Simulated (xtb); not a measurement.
**C3H4CuN (SMILES N#[C][Cu]1<-[CH2]=[CH2]->1): GFN2-xTB**

Aim: the energy change on altering one bond length of C3H4CuN at GFN2-xTB, from 2 runs. 

The results are computed with xtb 6.7.1.

12 further runs of the same task are left out: 12 set aside as unsound or not needed.

## Step 1: Starting point

C3H4CuN: 9 atoms, total charge 0, spin state singlet. SMILES: `N#[C][Cu]1<-[CH2]=[CH2]->1`. Geometry: a GFN2-xTB relaxation, a rough one for these elements and not checked as a minimum. This is one conformer, not always the lowest.

Bond lengths: Cu1–C2 1.958 Å, Cu1–C3 2.007 Å, C2–C3 1.383 Å, Cu1–C8 1.892 Å, C8–N9 1.153 Å, C2–H4 1.089 Å, C2–H5 1.089 Å, C3–H6 1.078 Å, C3–H7 1.078 Å. Some angles: Cu1–C2–C3 71.5°, C2–Cu1–C3 40.8°, C2–Cu1–C8 165.4°, C3–Cu1–C8 124.6°, Cu1–C3–C2 67.7°, Cu1–C8–N9 176.0°, Cu1–C2–H4 110.9°, Cu1–C2–H5 111.0°, C3–C2–H4 119.4°, C3–C2–H5 119.3°.

## Step 2: Energy and forces at GFN2-xTB

File mol.xyz:

```xyz
9

Cu     0.25304    -0.41512    -0.78239
C      0.45932    -0.63333     1.15286
C     -0.30125     0.49699     0.91687
H     -0.02924    -1.54449     1.49630
H      1.50191    -0.52212     1.44873
H      0.13776     1.48143     0.92295
H     -1.37746     0.47388     0.96971
C     -0.20228     0.18167    -2.51890
N     -0.44181     0.48108    -3.60612
```

On the command line:

```bash
$ xtb --grad -P 1 -- mol.xyz > run.log 2> xtb.err
```

Standard output:

```text
* xtb version 6.7.1
[...]
          :  # basis functions                  30          :
[...]
          :  # electrons                        32          :
[...]
          :  Hamiltonian                  GFN2-xTB          :
[...]
          :  net charge                          0          :
          :  unpaired electrons                  0          :
[...]
   *** convergence criteria satisfied after 14 iterations ***
[...]
         ::                     SUMMARY                     ::
         :::::::::::::::::::::::::::::::::::::::::::::::::::::
         :: total energy             -15.189379241885 Eh    ::
         :: gradient norm              0.000512046745 Eh/a0 ::
         :: HOMO-LUMO gap              2.500082700709 eV    ::
         ::.................................................::
         :: SCC energy               -15.404745555238 Eh    ::
         :: -> isotropic ES            0.016970366421 Eh    ::
         :: -> anisotropic ES          0.004728965341 Eh    ::
         :: -> anisotropic XC         -0.013053599692 Eh    ::
         :: -> dispersion             -0.004396535624 Eh    ::
         :: repulsion energy           0.215366313353 Eh    ::
         :: add. restraining           0.000000000000 Eh    ::
         :: total charge               0.000000000000 e     ::
         :::::::::::::::::::::::::::::::::::::::::::::::::::::
[...]
        16        2.0000           -0.3697122             -10.0604 (HOMO)
        17                         -0.2778359              -7.5603 (LUMO)
[...]
     #   Z          covCN         q      C6AA      α(0)
     1  29 Cu       2.557     0.124   147.372    27.643
     2   6 C        3.683    -0.081    22.271     6.758
     3   6 C        3.665    -0.059    21.914     6.714
     4   1 H        0.925     0.074     2.045     2.236
     5   1 H        0.925     0.074     2.046     2.237
     6   1 H        0.926     0.059     2.205     2.322
     7   1 H        0.926     0.060     2.204     2.322
     8   6 C        1.781    -0.006    31.396     9.057
     9   7 N        0.911    -0.244    26.370     7.427
[...]
     #   Z sym  total        # sym  WBO       # sym  WBO       # sym  WBO
 ---------------------------------------------------------------------------
     1  29 Cu   2.063 --     8 C    0.910     2 C    0.531     3 C    0.470
     2   6 C    3.995 --     3 C    1.528     5 H    0.938     4 H    0.938
                             1 Cu   0.531
     3   6 C    3.983 --     2 C    1.528     6 H    0.975     7 H    0.975
                             1 Cu   0.470
     4   1 H    0.994 --     2 C    0.938
     5   1 H    0.994 --     2 C    0.938
     6   1 H    0.996 --     3 C    0.975
     7   1 H    0.996 --     3 C    0.975
     8   6 C    3.891 --     9 N    2.922     1 Cu   0.910
     9   7 N    3.021 --     8 C    2.922
 ---------------------------------------------------------------------------
[...]
molecular dipole:
                 x           y           z       tot (Debye)
 q only:        0.295      -0.348       1.854
   full:        0.572      -0.728       2.599       7.013
molecular quadrupole (traceless):
[...]
          | TOTAL ENERGY              -15.189379241885 Eh   |
          | GRADIENT NORM               0.000512046745 Eh/α |
          | HOMO-LUMO GAP               2.500082700709 eV   |
           -------------------------------------------------
[...]
```

Standard error:

```text
normal termination of xtb
```

Run time: 0.038 s. Hardware: 1 thread of Intel Xeon Platinum 8488C (Sapphire Rapids), shared host.

## Step 3: The distorted shape

File input.inp:

```
$chrg 0
$spin 0
$end
```

File input.xyz:

```xyz
9
C3H4CuN
Cu     0.32630500    -0.27848200    -0.83389300
C      0.53258500    -0.49669200     1.10135700
C     -0.22798500     0.63362800     0.86536700
H     -0.02924000    -1.54449000     1.49630000
H      1.57517500    -0.38548200     1.39722700
H      0.21102500     1.61806800     0.87144700
H     -1.30419500     0.61051800     0.91820700
C     -0.12901500     0.31830800    -2.57040300
N     -0.36854500     0.61771800    -3.65762300
```

On the command line:

```bash
$ xtb -I input.inp --grad -- input.xyz | tee xtb.out
```

Standard output, shortened:

```text
* xtb version 6.7.1
[...]
          :  # basis functions                  30          :
[...]
          :  # electrons                        32          :
[...]
          :  Hamiltonian                  GFN2-xTB          :
[...]
          :  net charge                          0          :
          :  unpaired electrons                  0          :
[...]
   *** convergence criteria satisfied after 14 iterations ***
[...]
         ::                     SUMMARY                     ::
         :::::::::::::::::::::::::::::::::::::::::::::::::::::
         :: total energy             -15.178420563707 Eh    ::
         :: gradient norm              0.078598702691 Eh/a0 ::
         :: HOMO-LUMO gap              2.532669252620 eV    ::
         ::.................................................::
         :: SCC energy               -15.381583258200 Eh    ::
         :: -> isotropic ES            0.016339339825 Eh    ::
         :: -> anisotropic ES          0.004737693203 Eh    ::
         :: -> anisotropic XC         -0.014976835195 Eh    ::
         :: -> dispersion             -0.004407768870 Eh    ::
         :: repulsion energy           0.203162694494 Eh    ::
         :: add. restraining           0.000000000000 Eh    ::
         :: total charge               0.000000000000 e     ::
         :::::::::::::::::::::::::::::::::::::::::::::::::::::
[...]
        16        2.0000           -0.3707338             -10.0882 (HOMO)
        17                         -0.2776599              -7.5555 (LUMO)
[...]
molecular dipole:
                 x           y           z       tot (Debye)
 q only:        0.307      -0.309       1.836
   full:        0.582      -0.694       2.575       6.938
molecular quadrupole (traceless):
[...]
          | TOTAL ENERGY              -15.178420563707 Eh   |
          | GRADIENT NORM               0.078598702691 Eh/α |
          | HOMO-LUMO GAP               2.532669252620 eV   |
           -------------------------------------------------
[...]
```

Standard error:

```text
normal termination of xtb
```

Run time: 0.038 s. Hardware: 1 thread of Intel Xeon Platinum 8488C (Sapphire Rapids), shared host.

## Step 4: Outcome

At GFN2-xTB:

| quantity | value |
| --- | --- |
| first shape: total energy | -15.18938 Eh |
| first shape: dipole moment | 7.01 D |
| first shape: HOMO energy | -10.06 eV |
| first shape: LUMO energy | -7.56 eV |
| first shape: HOMO–LUMO gap | 2.50 eV |
| first shape: dispersion energy | -11.54 kJ/mol |
| first shape: largest force on an atom | 0.017 eV/Å |
| first shape: mean polarisability (D4 model) | 66.7 bohr³ |
| distorted shape: total energy | -15.17842 Eh |
| distorted shape: dipole moment | 6.94 D |
| distorted shape: HOMO energy | -10.09 eV |
| distorted shape: LUMO energy | -7.56 eV |
| distorted shape: HOMO–LUMO gap | 2.53 eV |
| distorted shape: dispersion energy | -11.57 kJ/mol |
| distorted shape: largest force on an atom | 3.095 eV/Å |
| distorted shape: mean polarisability (D4 model) | 66.9 bohr³ |
| energy change with the C2–H4 bond stretched from 1.089 to 1.253 Å | 0.298 eV |

**Reading.** With the C2–H4 bond stretched from 1.089 to 1.253 Å the energy rises by 0.30 eV (6.9 kcal/mol). Mulliken charges (first shape) run from -0.24 on N9 to +0.12 on Cu1.
